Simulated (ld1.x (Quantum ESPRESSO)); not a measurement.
# Pseudopotential generation for Ag: PAW, PBE

Task: generate the file, and judge it by its errors in other configurations, its logarithmic derivatives, its ghosts and its cutoff.

Program: ld1.x (Quantum ESPRESSO) 7.5. Reference atom: PBE, scalar-relativistic, spherical and spin-unpolarised. All values are calculated.

## Step 1: Starting point

Typed settings, in words:

| Item | Value |
| --- | --- |
| element | silver (Ag, Z = 47) |
| type | PAW |
| frozen core | [Ar] 3d10 |
| valence charge | 19 |
| reference configuration | 4s2 4p6 4d10 5s1 5p0 |
| partial waves | 4s (bound): rcut 1.30, rcutus 1.80 bohr; 5s (bound): rcut 1.30, rcutus 1.80 bohr; 4p (bound): rcut 1.35, rcutus 1.65 bohr; 5p (bound, empty): rcut 1.35, rcutus 1.65 bohr; 4d (bound): rcut 2.00, rcutus 2.15 bohr; 4d channel at -0.1 Ry: rcut 2.00, rcutus 2.15 bohr |
| local potential | all-electron potential smoothed inside 1.95 bohr (lloc = -1) |
| core correction | Bessel-smoothed model core, default radius (core density twice the valence density) |
| augmentation charge | PSQ, inside the norm-conserving radii |

The outer shells as boxes (Hund's rule for the drawing; the calculation is spin-unpolarised):

```
[Ar] core
3d [↑↓][↑↓][↑↓][↑↓][↑↓]
4s [↑↓]
4p [↑↓][↑↓][↑↓]
4d [↑↓][↑↓][↑↓][↑↓][↑↓]
5s [↑ ]
5p [  ][  ][  ]
```

The nodes and maxima of the atom's own shells, from an earlier all-electron run, set the scale for the radii.

All-electron outer shells of the reference configuration (PBE, scalar-relativistic, ld1.x):

| shell | level (eV) | outermost node (bohr) | outermost maximum (bohr) |
| --- | --- | --- | --- |
| 3p | -557.49 | 0.15 | 0.32 |
| 3d | -358.48 | – | 0.27 |
| 4s | -95.05 | 0.44 | 0.82 |
| 4p | -58.57 | 0.44 | 0.87 |
| 4d | -7.44 | 0.43 | 1.04 |
| 5s | -4.40 | 1.11 | 2.49 |
| 5p | -0.74 | 1.25 | 3.86 |

## Step 2: Generation

Ag.in reads:

```
 &input
   title='Ag', zed=47., rel=1, dft='PBE', iswitch=3,
   config='[Kr] 4d10 5s1 5p0',
   nld=3, rlderiv=2.35, eminld=-9.0, emaxld=5.0, deld=0.04
 /
 &inputp
   pseudotype=3, lpaw=.true., tm=.true., lloc=-1, rcloc=1.95,
   nlcc=.true., new_core_ps=.true.,
   which_augfun='PSQ', rmatch_augfun_nc=.true.,
   file_pseudopw='Ag.UPF', file_wfcaegen='ae.wfc', file_wfcncgen='nc.wfc', file_beta='beta', file_chi='chi', file_wfcusgen='us.wfc'
 /
6
4S  1  0   2.00   0.00  1.30  1.80  0.0
5S  2  0   1.00   0.00  1.30  1.80  0.0
4P  2  1   6.00   0.00  1.35  1.65  0.0
5P  3  1   0.00   0.00  1.35  1.65  0.0
4D  3  2  10.00   0.00  2.00  2.15  0.0
4D  3  2   0.00  -0.10  2.00  2.15  0.0
 &test
   configts(1)='4s2 4p6 4d10 5s1 5p0'
 /
```

On the command line:

```bash
$ ld1.x < Ag.in > Ag.out
```

Output in Ag.out (without the banner and most projector matrices):

```text
     Program LD1 v.7.5
     --------------------------- All-electron run ----------------------------

     Ag
     scalar relativistic calculation

     atomic number is 47.00
     dft =PBE   lsd =0 sic =0 latt =0  beta=0.20 tr2=1.0E-14
     Exchange-correlation= PBE
                           (   1   4   3   4   0   0   0)
     mesh =1237 r(mesh) =  99.46963 a.u. xmin = -7.00 dx = 0.01250
     1 Ry =  13.60569312 eV, c = 137.03599908

     n l     nl                  e(Ry)          e(Ha)          e(eV)
     1 0     1S 1( 2.00)     -1861.7536      -930.8768    -25330.4483
     2 0     2S 1( 2.00)      -274.1154      -137.0577     -3729.5296
     2 1     2P 1( 6.00)      -245.8688      -122.9344     -3345.2153
     3 0     3S 1( 2.00)       -50.2523       -25.1262      -683.7174
     3 1     3P 1( 6.00)       -40.9750       -20.4875      -557.4932
     4 0     4S 1( 2.00)        -6.9861        -3.4931       -95.0511
     4 1     4P 1( 6.00)        -4.3046        -2.1523       -58.5668
     3 2     3D 1(10.00)       -26.3476       -13.1738      -358.4778
     4 2     4D 1(10.00)        -0.5471        -0.2735        -7.4433
     5 0     5S 1( 1.00)        -0.3237        -0.1619        -4.4046
     5 1     5P 1( 0.00)        -0.0541        -0.0271        -0.7367

     final scf error:  5.8E-15 reached in  29 iterations

     Etot =  -10632.075544 Ry,   -5316.037772 Ha, -144656.757108 eV

     Ekin =   11045.682223 Ry,    5522.841111 Ha,  150284.162659 eV
     Encl =  -25700.050737 Ry,  -12850.025369 Ha, -349667.003579 eV
     Eh   =    4320.465290 Ry,    2160.232645 Ha,   58782.924888 eV
     Exc  =    -298.172319 Ry,    -149.086160 Ha,   -4056.841075 eV

     normalization and overlap integrals

     s(1S/1S) =  1.000000  <r> =   0.0311  <r2> =    0.0013  r(max) =   0.0202
     s(2S/2S) =  1.000000  <r> =   0.1349  <r2> =    0.0215  r(max) =   0.1136
     s(2P/2P) =  1.000000  <r> =   0.1177  <r2> =    0.0169  r(max) =   0.0907
     s(3S/3S) =  1.000000  <r> =   0.3685  <r2> =    0.1553  r(max) =   0.3328
     s(3P/3P) =  1.000000  <r> =   0.3676  <r2> =    0.1569  r(max) =   0.3246
     s(4S/4S) =  1.000000  <r> =   0.9120  <r2> =    0.9431  r(max) =   0.8186
     s(4P/4P) =  1.000000  <r> =   1.0010  <r2> =    1.1499  r(max) =   0.8714
     s(3D/3D) =  1.000000  <r> =   0.3458  <r2> =    0.1425  r(max) =   0.2725
     s(4D/4D) =  1.000000  <r> =   1.4179  <r2> =    2.5077  r(max) =   1.0381
     s(5S/5S) =  1.000000  <r> =   3.1661  <r2> =   11.7172  r(max) =   2.4902
     s(5P/5P) =  1.000000  <r> =   5.3534  <r2> =   35.0967  r(max) =   3.8569

     ------------------------ End of All-electron run ------------------------

     --------------------- Generating PAW atomic setup --------------------

      Generating local potential from pseudized AE potential:
      Matching radius rcloc =   1.9500

      Local pseudo, rcloc= 1.964 Estimated cut-off energy=     6.56 Ry

      Computing core charge for nlcc:

       r > 0.59 : true rho core
      Core charge pseudized with two Bessel functions
      Integrated core pseudo-charge :  17.24
      Wfc-us  4S rcutus= 1.822  Estimated cut-off energy=    17.45 Ry
      Wfc-us  5S rcutus= 1.822  Estimated cut-off energy=    35.51 Ry
      Wfc-us  4P rcutus= 1.648  Estimated cut-off energy=    31.58 Ry
      Wfc-us  5P rcutus= 1.648  Estimated cut-off energy=    58.48 Ry
      Wfc-us  4D rcutus= 2.170  Estimated cut-off energy=    25.10 Ry
      Wfc-us  4D rcutus= 2.170  Estimated cut-off energy=    32.56 Ry

     Required augmentation: PSQ   radius:    2.150000

     Q pseudized with Bessel functions
     Expected ecutrho=     174.6082 due to l1=  1   l2=  2

     Estimated PAW energy = -557.202154 Ryd

     The PAW screened D coefficients
    -2.85222     1.53899     0.00000     0.00000     0.00000     0.00000
     1.53899     0.59345     0.00000     0.00000     0.00000     0.00000
     0.00000     0.00000    -3.58827    -0.38029     0.00000     0.00000
     0.00000     0.00000    -0.38029    -0.27823     0.00000     0.00000
     0.00000     0.00000     0.00000     0.00000    -1.05307    -0.56788
     0.00000     0.00000     0.00000     0.00000    -0.56788    -0.31420

     The PAW descreened D coefficients (US)
    -0.20284    -1.00481     0.00000     0.00000     0.00000     0.00000
    -1.00481    -2.54848     0.00000     0.00000     0.00000     0.00000
     0.00000     0.00000    -0.49090    -0.75455     0.00000     0.00000
     0.00000     0.00000    -0.75455    -0.68801     0.00000     0.00000
     0.00000     0.00000     0.00000     0.00000     6.56940     2.12701
     0.00000     0.00000     0.00000     0.00000     2.12701     1.28153

     ------------------- End of pseudopotential generation -------------------

     [... the all-electron block is printed once more ...]


     Computing logarithmic derivative in   2.35401
     Computing logarithmic derivative in   2.35401
     Computing the partial wave expansion
     R is outside the sphere for l=    0 j= 0.00
     R is outside the sphere for l=    0 j= 0.00
     R is outside the sphere for l=    1 j= 0.00
     R is outside the sphere for l=    1 j= 0.00
     R is outside the sphere for l=    2 j= 0.00
     R is outside the sphere for l=    2 j= 0.00

     ---------------------- Testing the pseudopotential ----------------------

     Ag
     scalar relativistic calculation

     atomic number is 47.00   valence charge is 19.00
     dft = SLA  PW   PBX  PBC   lsd =0 sic =0 latt =0  beta=0.20 tr2=1.0E-14
     mesh =1237 r(mesh) =  99.46963 xmin = -7.00 dx = 0.01250

     n l     nl             e AE (Ry)        e PS (Ry)    De AE-PS (Ry)
     1 0     4S   1( 2.00)       -6.98613       -6.98612       -0.00001
     2 1     4P   1( 6.00)       -4.30458       -4.30457       -0.00001
     3 2     4D   1(10.00)       -0.54707       -0.54707       -0.00000
     2 0     5S   1( 1.00)       -0.32373       -0.32373       -0.00000
     3 1     5P   1( 0.00)       -0.05415       -0.05415       -0.00000

     eps = 6.0E-15  iter = 10

     Etot =  -10632.075544 Ry,   -5316.037772 Ha, -144656.757108 eV
     Etotps =  -557.202150 Ry,    -278.601075 Ha,   -7581.121454 eV

     Ekin =     392.618360 Ry,     196.309180 Ha,    5341.844917 eV
     Encl =    -909.345103 Ry,    -454.672551 Ha,  -12372.270413 eV
     Ehrt =     257.696912 Ry,     128.848456 Ha,    3506.145108 eV
     Ecxc =    -298.172319 Ry,    -149.086159 Ha,   -4056.841066 eV
     (Ecc =     -82.654272 Ry,     -41.327136 Ha,   -1124.568655 eV)

     ---------------------- End of pseudopotential test ----------------------
```

Run time: 3.1 s. Hardware: 1 thread of Neoverse-V1, shared host. This counts the later configuration tests of the new file too.

Partial waves on a coarse radial grid (AE all-electron, PS pseudo):

| r (bohr) | 4s AE | 4s PS | 4d AE | 4d PS |
| --- | --- | --- | --- | --- |
| 0.108 | 0.3987 | 0.2276 | -0.2421 | 0.0011 |
| 0.215 | -0.4900 | 0.4407 | -0.4484 | 0.0087 |
| 0.322 | -0.6085 | 0.6302 | -0.3103 | 0.0283 |
| 0.430 | -0.0508 | 0.7879 | -0.0024 | 0.0638 |
| 0.538 | 0.5743 | 0.9050 | 0.3142 | 0.1166 |
| 0.645 | 0.9975 | 0.9773 | 0.5662 | 0.1846 |
| 0.752 | 1.1948 | 1.0056 | 0.7401 | 0.2645 |
| 0.860 | 1.2186 | 0.9923 | 0.8429 | 0.3515 |
| 0.968 | 1.1342 | 0.9425 | 0.8883 | 0.4381 |
| 1.075 | 0.9988 | 0.8649 | 0.8933 | 0.5165 |
| 1.182 | 0.8473 | 0.7680 | 0.8720 | 0.5813 |
| 1.290 | 0.6991 | 0.6601 | 0.8343 | 0.6284 |
| 1.398 | 0.5660 | 0.5509 | 0.7875 | 0.6545 |
| 1.505 | 0.4528 | 0.4488 | 0.7369 | 0.6596 |
| 1.612 | 0.3586 | 0.3582 | 0.6853 | 0.6463 |
| 1.720 | 0.2811 | 0.2812 | 0.6341 | 0.6181 |
| 1.828 | 0.2190 | 0.2190 | 0.5848 | 0.5802 |
| 1.935 | 0.1702 | 0.1702 | 0.5387 | 0.5381 |
| 2.042 | 0.1317 | 0.1317 | 0.4955 | 0.4955 |
| 2.150 | 0.1014 | 0.1014 | 0.4550 | 0.4550 |
| 2.258 | 0.0778 | 0.0778 | 0.4175 | 0.4175 |
| 2.365 | 0.0597 | 0.0597 | 0.3833 | 0.3833 |
| 2.472 | 0.0458 | 0.0458 | 0.3518 | 0.3518 |
| 2.580 | 0.0349 | 0.0349 | 0.3226 | 0.3226 |
| 2.688 | 0.0266 | 0.0266 | 0.2958 | 0.2958 |
| 2.795 | 0.0203 | 0.0203 | 0.2715 | 0.2715 |

(Part 1 of 2 ends here.)
